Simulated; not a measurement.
# Platinum, dhcp under r²SCAN: from relaxation to bulk modulus, part 2 of 3

Aim: take platinum in the dhcp structure, relax it, solve it on a dense k-mesh, then scale the cell to 7 volumes from 88 to 112 % of the relaxed one and try a fit of the equation of state. The start is ferromagnetic. The k-meshes are 13×13×4 for the relaxation; 17×17×5 for the dense run; 15×15×4 for the volumes.

DFT, r2SCAN, plane waves (500 eV) with PAW, scalar-relativistic. The steps go on from the part before.

## (7) Volume × 1.0

input.yaml reads:

```yaml
crystal:
  lattice:
    - [2.7562735146, 0.0, 0.0]
    - [-1.3781367573, 2.3870028834, 0.0]
    - [0.0, 0.0, 9.3295907882]
  atoms:
    - { symbol: Pt, position: [1.0, 1.0, 0.0], spin: 1.0 }
    - { symbol: Pt, position: [1.0, 1.0, 0.5], spin: 1.0 }
    - { symbol: Pt, position: [0.3333333333, 0.6666666667, 0.25], spin: 1.0 }
    - { symbol: Pt, position: [0.6666666667, 0.3333333333, 0.75], spin: 1.0 }
hamiltonian:
  xc: r2scan
  pseudopotentials:
    kind: paw
    paw:
      Pt: "pseudopotentials/Pt.paw"
basis:
  ecutwfc: 500
  fft_grid_basis: typed
kpoints:
  mp_grid: { grid: [15, 15, 4], shift: [0, 0, 0] }
magnetization:
  spin_polarized: true
scf:
  occupations: { method: fermi_dirac, width: 0.05 }
  lower_state_search: "off"
output:
  stress: true
  write_density: true
  write_potential: true
  elf: true
  volumetric_format: npy
```

Launch:

```
dft run input.yaml --threads 2 --pin off --max-ram 6144MiB --backend cpu --events-out ev --progress --plain --runs-dir out
```

Log:

```text
Warning: RAYON_NUM_THREADS=2 ignored (pool sized by the plan → 2); use --threads N
[... 9 set-up lines as earlier in the session ...]
Crystal: 4 atoms, lattice volume = 61.382 Å³
Basis set: ecut = 500 eV, 1511 PW (Γ), exchange–correlation on 96×96×288 points (64 copies of the dense FFT grid, shifted against one another)
Bands: 46, of which v1, the nominal top of the filled ones, is band 36 counted from 1 (35 counted from 0)
[... 2 set-up lines as earlier in the session ...]
Magnetic group: BNS 194.263 (UNI 1493), of the structure as read, at distance tolerance 3.9e-5 Å
k-points: 81 of 900
[... 5 set-up lines as earlier in the session ...]
Starting moments: Σ|m| = 4 μB on 4 of 4 sites
[... 2 set-up lines as earlier in the session ...]
SCF iter   1: F=-50146.051145 eV  HF=-50147.266439 eV  |F-HF|=1.22e0  |Δ(HF+E_count)|=         —  Δρ=5.58e-2 (↑5.58e-2 ↓3.14e-2)  dr2=2.56e0  dr2_τ=6.00e-2  dr2_m=5.39e-1  M=2.255 μB ∫|m|=2.292 μB  β_m=0.30  ethr=3.10e-3  ⟨swp⟩=5.9  Hψ=26617  notcnv=0  defer=6
preconditioner: auto → Kerker (q_TF=auto, 2.802 Å⁻¹)  [metal: Δε(μ)=0.004 eV  Ē_g=11.110 eV  σ=0.050 eV  W_gap=0.02  n_scr=26 (ndim 8)  ℏωp=30.0 eV  f_vac=0.000  D(μ)=5.42/eV (n_scr^D=64)]
spin=Collinear: Kerker preconditioning applied to the charge; magnetization (m = ρ↑ − ρ↓) channel mixes plain (no charge-response kernel on spin).
SCF iter   2: F=-50146.631267 eV  HF=-50146.931229 eV  |F-HF|=3.00e-1  |Δ(HF+E_count)|=   3.35e-1  Δρ=3.92e-2 (↑3.92e-2 ↓2.40e-2)  dr2=1.13e0  dr2_τ=2.09e-2  dr2_m=3.09e-1  M=2.116 μB ∫|m|=2.175 μB  β_m=0.30  ethr=3.10e-3  ⟨swp⟩=2.0  Hψ=10248  notcnv=0  defer=335  κ⁻¹=1.0e0(r=1)
SCF iter   3: F=-50146.993333 eV  HF=-50146.853455 eV  |F-HF|=1.40e-1  |Δ(HF+E_count)|=   7.78e-2  Δρ=1.97e-2 (↑1.75e-2 ↓1.97e-2)  dr2=4.29e-2  dr2_τ=1.24e-2  dr2_m=1.74e-1  M=2.011 μB ∫|m|=2.090 μB  β_m=0.30  ethr=1.57e-3  ⟨swp⟩=2.0  Hψ=11780  notcnv=0  defer=452  κ⁻¹=1.0e-3(r=2)
SCF iter   4: F=-50146.999863 eV  HF=-50146.954449 eV  |F-HF|=4.54e-2  |Δ(HF+E_count)|=   1.01e-1  Δρ=1.62e-2 (↑1.12e-2 ↓1.62e-2)  dr2=1.63e-2  dr2_τ=2.88e-3  dr2_m=1.02e-1  M=1.922 μB ∫|m|=2.016 μB  β_m=0.30  ethr=5.95e-5  ⟨swp⟩=2.4  Hψ=13779  notcnv=0  defer=454  κ⁻¹=5.2e-4(r=3)
SCF iter   5: F=-50147.011556 eV  HF=-50146.982089 eV  |F-HF|=2.95e-2  |Δ(HF+E_count)|=   2.76e-2  Δρ=1.08e-2 (↑1.08e-2 ↓1.04e-2)  dr2=7.12e-4  dr2_τ=1.52e-3  dr2_m=6.32e-2  M=1.836 μB ∫|m|=1.942 μB  β_m=0.30  ethr=2.27e-5  ⟨swp⟩=2.1  Hψ=13263  notcnv=0  defer=454  κ⁻¹=2.0e-4(r=4)
SCF iter   6: F=-50147.015579 eV  HF=-50146.996969 eV  |F-HF|=1.86e-2  |Δ(HF+E_count)|=   1.49e-2  Δρ=8.67e-3 (↑8.67e-3 ↓8.38e-3)  dr2=2.43e-4  dr2_τ=8.87e-4  dr2_m=4.08e-2  M=1.756 μB ∫|m|=1.870 μB  β_m=0.30  ethr=9.89e-7  ⟨swp⟩=2.5  Hψ=13248  notcnv=0  defer=454  κ⁻¹=2.5e-6(r=5)
SCF iter   7: F=-50147.018564 eV  HF=-50147.006162 eV  |F-HF|=1.24e-2  |Δ(HF+E_count)|=   9.19e-3  Δρ=7.11e-3 (↑7.11e-3 ↓6.89e-3)  dr2=2.39e-4  dr2_τ=5.90e-4  dr2_m=2.75e-2  M=1.684 μB ∫|m|=1.802 μB  β_m=0.30  ethr=3.38e-7  ⟨swp⟩=2.1  Hψ=13137  notcnv=0  defer=454  κ⁻¹=5.8e-7(r=6)
SCF iter   8: F=-50147.020848 eV  HF=-50147.012869 eV  |F-HF|=7.98e-3  |Δ(HF+E_count)|=   6.71e-3  Δρ=6.29e-3 (↑6.29e-3 ↓5.62e-3)  dr2=1.01e-3  dr2_τ=4.34e-4  dr2_m=1.95e-2  M=1.614 μB ∫|m|=1.736 μB  β_m=1.20  ethr=3.31e-7  ⟨swp⟩=2.0  Hψ=13428  notcnv=0  defer=454
Mixer restart at iter 8: flushing history
spin-set hold released at iteration 8 (site moments contracting): the magnetisation degrees of freedom join the quasi-Newton model from the next iteration; the mixer history was flushed
SCF iter   9: F=-50147.027371 eV  HF=-50147.022063 eV  |F-HF|=5.31e-3  |Δ(HF+E_count)|=   9.19e-3  Δρ=2.80e-3 (↑2.80e-3 ↓2.12e-3)  dr2=9.45e-4  dr2_τ=8.75e-4  dr2_m=2.84e-3  M=1.394 μB ∫|m|=1.525 μB  β_m=1.20  ethr=3.31e-7  ⟨swp⟩=2.0  Hψ=13639  notcnv=0  defer=454  κ⁻¹=1.0e0(r=1)
SCF iter  10: F=-50147.032952 eV  HF=-50147.026387 eV  |F-HF|=6.57e-3  |Δ(HF+E_count)|=   4.32e-3  Δρ=2.34e-3 (↑2.34e-3 ↓1.85e-3)  dr2=6.78e-4  dr2_τ=3.19e-4  dr2_m=2.00e-3  M=1.195 μB ∫|m|=1.309 μB  β_m=1.20  ethr=3.31e-7  ⟨swp⟩=2.1  Hψ=13831  notcnv=0  defer=454  κ⁻¹=3.5e-2(r=2)
SCF iter  11: F=-50147.041561 eV  HF=-50147.033440 eV  |F-HF|=8.12e-3  |Δ(HF+E_count)|=   7.05e-3  Δρ=1.20e-3 (↑1.15e-3 ↓1.20e-3)  dr2=3.71e-4  dr2_τ=7.26e-5  dr2_m=5.10e-4  M=0.786 μB ∫|m|=0.860 μB  β_m=1.20  ethr=3.31e-7  ⟨swp⟩=3.4  Hψ=18322  notcnv=0  defer=454  κ⁻¹=8.8e-3(r=3)
SCF iter  12: F=-50147.045248 eV  HF=-50147.040087 eV  |F-HF|=5.16e-3  |Δ(HF+E_count)|=   6.65e-3  Δρ=7.19e-4 (↑5.80e-4 ↓7.19e-4)  dr2=1.36e-4  dr2_τ=2.31e-5  dr2_m=1.34e-4  M=0.489 μB ∫|m|=0.535 μB  β_m=1.20  ethr=3.31e-7  ⟨swp⟩=3.1  Hψ=16265  notcnv=0  defer=453  κ⁻¹=5.2e-3(r=4)
SCF iter  13: F=-50147.046215 eV  HF=-50147.043795 eV  |F-HF|=2.42e-3  |Δ(HF+E_count)|=   3.71e-3  Δρ=4.93e-4 (↑4.20e-4 ↓4.93e-4)  dr2=6.15e-5  dr2_τ=1.08e-5  dr2_m=7.58e-5  M=0.364 μB ∫|m|=0.397 μB  β_m=1.20  ethr=1.89e-7  ⟨swp⟩=2.0  Hψ=13935  notcnv=0  defer=452  κ⁻¹=1.9e-3(r=5)
SCF iter  14: F=-50147.047021 eV  HF=-50147.046650 eV  |F-HF|=3.71e-4  |Δ(HF+E_count)|=   2.86e-3  Δρ=2.95e-4 (↑2.32e-4 ↓2.95e-4)  dr2=1.60e-5  dr2_τ=4.28e-6  dr2_m=3.03e-5  M=0.201 μB ∫|m|=0.219 μB  β_m=1.20  ethr=8.54e-8  ⟨swp⟩=3.2  Hψ=15488  notcnv=0  defer=452  κ⁻¹=4.1e-4(r=6)
SCF iter  15: F=-50147.047193 eV  HF=-50147.047053 eV  |F-HF|=1.41e-4  |Δ(HF+E_count)|=   4.03e-4  Δρ=2.11e-4 (↑1.61e-4 ↓2.11e-4)  dr2=8.04e-6  dr2_τ=2.11e-6  dr2_m=1.44e-5  M=0.140 μB ∫|m|=0.153 μB  β_m=1.20  ethr=2.23e-8  ⟨swp⟩=2.2  Hψ=13454  notcnv=0  defer=452  κ⁻¹=1.7e-4(r=7)
SCF iter  16: F=-50147.047319 eV  HF=-50147.047280 eV  |F-HF|=3.91e-5  |Δ(HF+E_count)|=   2.28e-4  Δρ=8.59e-5 (↑8.20e-5 ↓8.59e-5)  dr2=1.83e-6  dr2_τ=3.57e-7  dr2_m=2.48e-6  M=0.062 μB ∫|m|=0.067 μB  β_m=1.20  ethr=1.12e-8  ⟨swp⟩=3.2  Hψ=15840  notcnv=0  defer=452  κ⁻¹=1.8e-5(r=8)
SCF iter  17: F=-50147.047341 eV  HF=-50147.047319 eV  |F-HF|=2.21e-5  |Δ(HF+E_count)|=   3.89e-5  Δρ=4.13e-5 (↑3.45e-5 ↓4.13e-5)  dr2=6.32e-7  dr2_τ=6.45e-8  dr2_m=4.30e-7  M=0.033 μB ∫|m|=0.036 μB  β_m=1.20  ethr=2.54e-9  ⟨swp⟩=3.5  Hψ=16036  notcnv=0  defer=452  κ⁻¹=9.3e-5(r=8)
SCF iter  18: F=-50147.047349 eV  HF=-50147.047345 eV  |F-HF|=4.27e-6  |Δ(HF+E_count)|=   2.59e-5  Δρ=1.75e-5 (↑1.75e-5 ↓1.74e-5)  dr2=1.88e-7  dr2_τ=1.05e-8  dr2_m=5.88e-8  M=0.010 μB ∫|m|=0.011 μB  β_m=1.20  ethr=8.78e-10  ⟨swp⟩=3.2  Hψ=15926  notcnv=0  defer=452  κ⁻¹=6.0e-5(r=8)
SCF iter  19: F=-50147.047350 eV  HF=-50147.047349 eV  |F-HF|=9.38e-7  |Δ(HF+E_count)|=   3.88e-6  Δρ=1.24e-5 (↑1.11e-5 ↓1.24e-5)  dr2=6.77e-8  dr2_τ=4.55e-9  dr2_m=4.99e-8  M=0.006 μB ∫|m|=0.007 μB  β_m=1.20  ethr=1.39e-10  ⟨swp⟩=13.2  Hψ=48436  notcnv=0  κ⁻¹=1.4e-4(r=8)
SCF iter  20: F=-50147.047350 eV  HF=-50147.047350 eV  |F-HF|=3.53e-7  |Δ(HF+E_count)|=   9.12e-7  Δρ=7.10e-6 (↑7.10e-6 ↓6.58e-6)  dr2=2.75e-8  dr2_τ=1.49e-9  dr2_m=1.30e-8  M=0.003 μB ∫|m|=0.003 μB  β_m=0.74  ethr=9.41e-11  ⟨swp⟩=8.4  Hψ=44189  notcnv=0  κ⁻¹=8.1e-5(r=8)
iter 21 did not close the SCF: its close was put off for a magnetic moment that had not settled (scf_convergence_deferred on its scf_iter line)
SCF iter  21: F=-50147.047350 eV  HF=-50147.047350 eV  |F-HF|=3.14e-8  |Δ(HF+E_count)|=   4.35e-7  Δρ=3.17e-6 (↑3.17e-6 ↓3.11e-6)  dr2=7.54e-9  dr2_τ=3.11e-10  dr2_m=2.84e-9  M=0.000 μB ∫|m|=0.000 μB  β_m=1.20  ethr=3.81e-11  ⟨swp⟩=8.2  Hψ=43027  notcnv=0  κ⁻¹=2.2e-5(r=8)
iter 22 did not close the SCF: its close was put off for a magnetic moment that had not settled (scf_convergence_deferred on its scf_iter line)
SCF iter  22: F=-50147.047350 eV  HF=-50147.047350 eV  |F-HF|=2.04e-8  |Δ(HF+E_count)|=   1.30e-8  Δρ=2.61e-6 (↑1.79e-6 ↓2.61e-6)  dr2=2.71e-9  dr2_τ=1.24e-10  dr2_m=4.34e-10  M=-0.000 μB ∫|m|=0.000 μB  β_m=0.49  ethr=1.05e-11  ⟨swp⟩=5.0  Hψ=37280  notcnv=0  κ⁻¹=1.6e-4(r=8)
iter 23 did not close the SCF: its close was put off for a magnetic moment that had not settled (scf_convergence_deferred on its scf_iter line)
SCF iter  23: F=-50147.047350 eV  HF=-50147.047350 eV  |F-HF|=1.38e-8  |Δ(HF+E_count)|=   8.05e-9  Δρ=9.99e-7 (↑9.99e-7 ↓8.91e-7)  dr2=5.89e-10  dr2_τ=1.34e-11  dr2_m=1.84e-10  M=-0.000 μB ∫|m|=0.000 μB  β_m=1.20  ethr=3.76e-12  ⟨swp⟩=4.1  Hψ=36220  notcnv=0  κ⁻¹=2.2e-5(r=8)
SCF iter  24: F=-50147.047350 eV  HF=-50147.047350 eV  |F-HF|=3.06e-9  |Δ(HF+E_count)|=   1.19e-8  Δρ=6.60e-7 (↑6.60e-7 ↓5.39e-7)  dr2=3.00e-10  dr2_τ=6.85e-12  dr2_m=5.89e-11  M=-0.000 μB ∫|m|=0.000 μB  ethr=1.00e-12  ⟨swp⟩=4.0  Hψ=35528  notcnv=0
WARN: the starting moments were not kept: the SCF closed with an absolute magnetisation of 9.1e-5 μB, where they sum to 4 μB in size (4 sites). That is at most 0.1 of that sum. Measured as dr2_m measures the in/out step, that magnetisation stands 1.5e-9 eV from none, at or under the dr2_threshold of 1.0e-7 eV: it is no larger than a step whose dr2_m would equal this threshold. The system may hold no moment; this SCF shows only that its start led to no more than that. To try another start: raise the starting moments (crystal.atoms[].spin, magnetization.per_species, magnetization.initial_magnetization, or on a non-collinear deck that types none of these the spinor_matrix: blocks that start its atoms; where the total moment is fixed, keep their sum and leave initial_magnetization as it is; typed ones take the place of any that the run laid by itself, positive ones on a crystal's lanthanoids without a Hubbard term where scf.initial_density.shell_occupations: [] is typed) or, if the notice of its spin-set hold's release reads "site moments contracting" or "site moments show no strong build", lengthen the hold (scf.mixing.spin_hold: { on: { confirm: 4 } }). Each may lead to a state that holds a moment. A second SCF, from the converged charge density, with the starting moments and any scf.initial_density.shell_occupations laid on it anew, would have followed, and was not run: the deck does not ask for one (magnetization.retry_lost_moments is false, the default). To let it run, set magnetization.retry_lost_moments: true and run the deck again, where that key's refused combinations let it; where memory then withholds it, that run's warning says so.
SCF 1 converged in 24 iterations: F = -50147.047350 eV  dr2 = 3.00e-10
this state was not tested for a lower state beside it, because the mixer in use, unlike msr1, does not test its closes by its own steps (another_mixer; see scf.mixing.algorithm and scf.lower_state_search)
SCF converged after 24 iterations
Magnetization: -0.0001 μB (36.0000 up, 36.0000 down)
Absolute magnetization: 0.0001 μB (∫|ρ↑−ρ↓|, with the PAW one-centre terms)
Spin contamination: 0.0000 ħ² per cell (⟨S²⟩ above its minimum at these occupations)
Per-site moments (μB) at R_I (Å): [(-2.5226791065774506e-5, 1.1369628247673038), (-2.5226791065808747e-5, 1.1369628247673038), (-1.622345513797006e-5, 1.1369628247673038), (-1.622345513810167e-5, 1.1369628247673038)]
Free energy (F): -50147.047350 eV
Harris-Foulkes:  -50147.047350 eV  (|F-HF|=3.06e-9)
Internal energy: -50146.993640 eV  (E = F + TS)
E sigma→0 (E₀):  -50147.020495 eV
Entropy (-TS):   -0.053711 eV (-13.428 meV/atom)
Fermi energy:    22.604160 eV
--- Per-component energies (eV) ---
  E_band       = -619.944783
  E_kinetic    = 2551.674752
  E_local      = -5960.363344  (includes V_loc(G=0)·N_el)
  E_nonlocal   = 808.431057
  E_hartree    = 2217.556444
  E_xc         = -1000.624059
  E_vxc        = -1350.336684  (∫ρ·V_xc dr)
  E_paw        = -37919.610025  (= ΣΔE_a)
  E_vpaw       = -1190.723489  (= ΣTr[D̂ρ^β])
  E_aug_tail   = 0.000616  (compensation charges beyond the density's cutoff)
  E_vtau       = 86.259500  (kinetic-family band-sum trace: ∫τ·v_τ [+ j·A + Jᵃ·Aᵃ] dr)
  E_ewald      = -10843.133102
  E_core_change = -0.925978  (= ΣΔE_core)
  E_smearing   = -0.053711  (= −TS)
  E_closure    = 0.000000  (closes the sum)
  Σ components = -50147.047350   (vs F -50147.047350, Δ=0.00e0)
--- Stress (GPa, compression-positive) ---
        0.051860       0.000000      -0.000000
        0.000000       0.051860       0.000000
       -0.000000       0.000000      -0.016630
  P = ⅓ Tr σ = 0.0290 GPa (0.290 kbar)
--- Band table (eV; the first three rows and the last of 162) ---
  k-point 0 ↑: bands = ["-77.8818", "-77.8742", "-77.8539", "-77.8463", "-31.6593", "-31.4655", "-31.4263", "-31.3389", "-31.3389", "-31.3150", "-31.3150", "-31.3059", "-31.3059", "-31.2819", "-31.2819", "-31.2275", "12.3245", "14.2564", "14.2568", "15.0998", "18.3825", "18.4273", "18.5094", "18.7478", "18.7478", "18.8214", "18.8214", "19.0962", "19.0962", "19.2054", "19.2054", "20.6126", "20.6126", "21.2477", "21.2477", "21.6470", "21.6470", "22.1095", "22.4356", "22.4356", "28.0973", "35.7109", "36.0052", "37.9371", "38.5386", "39.3435"]
  k-point 1 ↑: bands = ["-77.8809", "-77.8756", "-77.8525", "-77.8472", "-31.6434", "-31.5301", "-31.3610", "-31.3368", "-31.3368", "-31.3221", "-31.3221", "-31.2987", "-31.2987", "-31.2840", "-31.2840", "-31.2441", "12.4751", "13.5525", "14.7863", "15.0922", "18.2680", "18.4611", "18.7806", "18.7806", "18.8500", "18.8500", "18.9967", "19.0578", "19.0578", "19.1534", "19.1534", "20.6939", "20.6939", "21.1092", "21.1092", "21.4135", "21.8208", "21.8208", "22.3458", "22.3458", "29.0452", "33.5496", "37.3257", "38.1184", "38.8142", "38.8845"]
  k-point 2 ↑: bands = ["-77.8785", "-77.8785", "-77.8496", "-77.8496", "-31.5979", "-31.5979", "-31.3308", "-31.3308", "-31.3308", "-31.3308", "-31.2914", "-31.2914", "-31.2900", "-31.2900", "-31.2900", "-31.2900", "12.9076", "12.9076", "15.0286", "15.0286", "18.3478", "18.3478", "18.8520", "18.8520", "18.8520", "18.8520", "19.0549", "19.0549", "19.0549", "19.0549", "20.1053", "20.1053", "20.8871", "20.8871", "20.8871", "20.8871", "22.1106", "22.1106", "22.1106", "22.1106", "31.1241", "31.1241", "38.0655", "38.0655", "38.5962", "38.5962"]
  k-point 80 ↓: bands = ["-77.8431", "-77.8431", "-77.8228", "-77.8228", "-31.6568", "-31.6568", "-31.6326", "-31.6326", "-31.5980", "-31.5980", "-31.5780", "-31.5780", "-31.3728", "-31.3728", "-31.3394", "-31.3394", "16.7854", "16.7854", "17.1865", "17.1865", "17.5951", "17.5951", "17.8814", "17.8814", "18.6373", "18.6373", "18.6401", "18.6401", "19.9741", "19.9741", "20.6874", "20.6874", "22.1476", "22.1476", "22.3832", "22.3832", "27.7697", "27.7697", "28.2043", "28.2043", "29.0391", "29.0391", "32.4713", "32.4713", "33.1072", "33.1072"]
```

Run time: 74 s. Hardware: 2 threads of Arm Neoverse V2, shared host; peak memory 0.77 GiB.

Density in a lattice plane of the grid's cell (edges 2.76 and 9.33 Å, at 0.000 of the third edge), which holds Pt. It is the smooth density of the valence electrons, not physical close to the nuclei.

Ten even steps from ' ' (0.22 e/Å³) to '@' (11.88 e/Å³):
```
**==..      ..==
                
                
                
      ......    
                
                
                
**==..      ..==
@@##::      ::##
**==..      ..==
                
                
                
      ......    
                
                
                
**==..      ..==
@@##--      --##
```
Columns run along the first of these edges and rows up along the second, over one cell in 8 and 20 even steps from the bottom left corner. Atoms in the plane (fractional): Pt at (0.00, 0.00), Pt at (0.00, 0.50).

## (8) Volume × 1.04

input.yaml, as its differences from that of step 7:

```diff
@@ -2,5 +2,5 @@
   lattice:
-    - [2.7562735146, 0.0, 0.0]
-    - [-1.3781367573, 2.3870028834, 0.0]
-    - [0.0, 0.0, 9.3295907882]
+    - [2.7925444308, 0.0, 0.0]
+    - [-1.3962722154, 2.4184144183, 0.0]
+    - [0.0, 0.0, 9.4523626409]
   atoms:
@@ -28,5 +28 @@
   stress: true
-  write_density: true
-  write_potential: true
-  elf: true
-  volumetric_format: npy
```

Launch:

```
dft run input.yaml --threads 2 --pin off --max-ram 6144MiB --backend cpu --events-out ev --progress --plain --runs-dir out
```

Log, cut to the lines that bear on the results:

```text
Warning: RAYON_NUM_THREADS=2 ignored (pool sized by the plan → 2); use --threads N
[...]
[... 3 set-up lines as earlier in the session ...]
[...]
Crystal: 4 atoms, lattice volume = 63.837 Å³
Basis set: ecut = 500 eV, 1583 PW (Γ), exchange–correlation on 96×96×288 points (64 copies of the dense FFT grid, shifted against one another)
[...]
Free energy (F): -50146.972162 eV
[...]
E sigma→0 (E₀):  -50146.943801 eV
Entropy (-TS):   -0.056723 eV (-14.181 meV/atom)
Fermi energy:    21.432206 eV
[...]
--- Stress (GPa, compression-positive) ---
       -9.700485       0.000000       0.000000
       -0.000000      -9.700485       0.000000
        0.000000       0.000000      -8.903784
  P = ⅓ Tr σ = -9.4349 GPa (-94.349 kbar)
```

It took 69 s on 2 threads of Arm Neoverse V2, shared host; peak memory 0.78 GiB.

## (9) Volume × 1.08

input.yaml, as its differences from that of step 8:

```diff
@@ -2,5 +2,5 @@
   lattice:
-    - [2.7925444308, 0.0, 0.0]
-    - [-1.3962722154, 2.4184144183, 0.0]
-    - [0.0, 0.0, 9.4523626409]
+    - [2.8278968475, 0.0, 0.0]
+    - [-1.4139484237, 2.4490305092, 0.0]
+    - [0.0, 0.0, 9.5720255041]
   atoms:
@@ -28 +28,5 @@
   stress: true
+  write_density: true
+  write_potential: true
+  elf: true
+  volumetric_format: npy
```

Launch:

```
dft run input.yaml --threads 2 --pin off --max-ram 6144MiB --backend cpu --events-out ev --progress --plain --runs-dir out
```

Log, cut to the lines that bear on the results:

```text
Warning: RAYON_NUM_THREADS=2 ignored (pool sized by the plan → 2); use --threads N
[...]
[... 3 set-up lines as earlier in the session ...]
[...]
Crystal: 4 atoms, lattice volume = 66.292 Å³
Basis set: ecut = 500 eV, 1691 PW (Γ), exchange–correlation on 96×96×288 points (64 copies of the dense FFT grid, shifted against one another)
[...]
Free energy (F): -50146.769330 eV
[...]
E sigma→0 (E₀):  -50146.739588 eV
Entropy (-TS):   -0.059486 eV (-14.871 meV/atom)
Fermi energy:    20.349013 eV
[...]
--- Stress (GPa, compression-positive) ---
      -17.107703       0.000000       0.000000
        0.000000     -17.107703       0.000000
        0.000000       0.000000     -15.809304
  P = ⅓ Tr σ = -16.6749 GPa (-166.749 kbar)
--- Band table (eV; the first three rows and the last of 162) ---
[...]
```

It took 1.8 min on 2 threads of Arm Neoverse V2, shared host; peak memory 0.79 GiB.

## (10) Volume × 1.12

input.yaml, as its differences from that of step 9:

```diff
@@ -2,5 +2,5 @@
   lattice:
-    - [2.8278968475, 0.0, 0.0]
-    - [-1.4139484237, 2.4490305092, 0.0]
-    - [0.0, 0.0, 9.5720255041]
+    - [2.8623867936, 0.0, 0.0]
+    - [-1.4311933968, 2.4788996787, 0.0]
+    - [0.0, 0.0, 9.6887690281]
   atoms:
@@ -28,5 +28 @@
   stress: true
-  write_density: true
-  write_potential: true
-  elf: true
-  volumetric_format: npy
```

Launch:

```
dft run input.yaml --threads 2 --pin off --max-ram 6144MiB --backend cpu --events-out ev --progress --plain --runs-dir out
```

Log, cut to the lines that bear on the results:

```text
Warning: RAYON_NUM_THREADS=2 ignored (pool sized by the plan → 2); use --threads N
[...]
[... 3 set-up lines as earlier in the session ...]
[...]
Crystal: 4 atoms, lattice volume = 68.747 Å³
Basis set: ecut = 500 eV, 1739 PW (Γ), exchange–correlation on 96×96×288 points (64 copies of the dense FFT grid, shifted against one another)
[...]
Per-site moments (μB) at R_I (Å): [(0.4769312719129935, 1.1807345523565027), (0.47693127191299367, 1.1807345523565027), (0.4915880733846972, 1.1807345523565027), (0.49158807338469707, 1.1807345523565027)]
Free energy (F): -50146.477018 eV
[...]
E sigma→0 (E₀):  -50146.451003 eV
Entropy (-TS):   -0.052030 eV (-13.007 meV/atom)
Fermi energy:    19.363984 eV
[...]
--- Stress (GPa, compression-positive) ---
      -21.404827       0.000000       0.000000
        0.000000     -21.404827       0.000000
        0.000000       0.000000     -21.541821
  P = ⅓ Tr σ = -21.4505 GPa (-214.505 kbar)
```

Wall time 42 s (2 threads of Arm Neoverse V2, shared host); peak memory 0.8 GiB.

(Continued in part 3 of 3.)
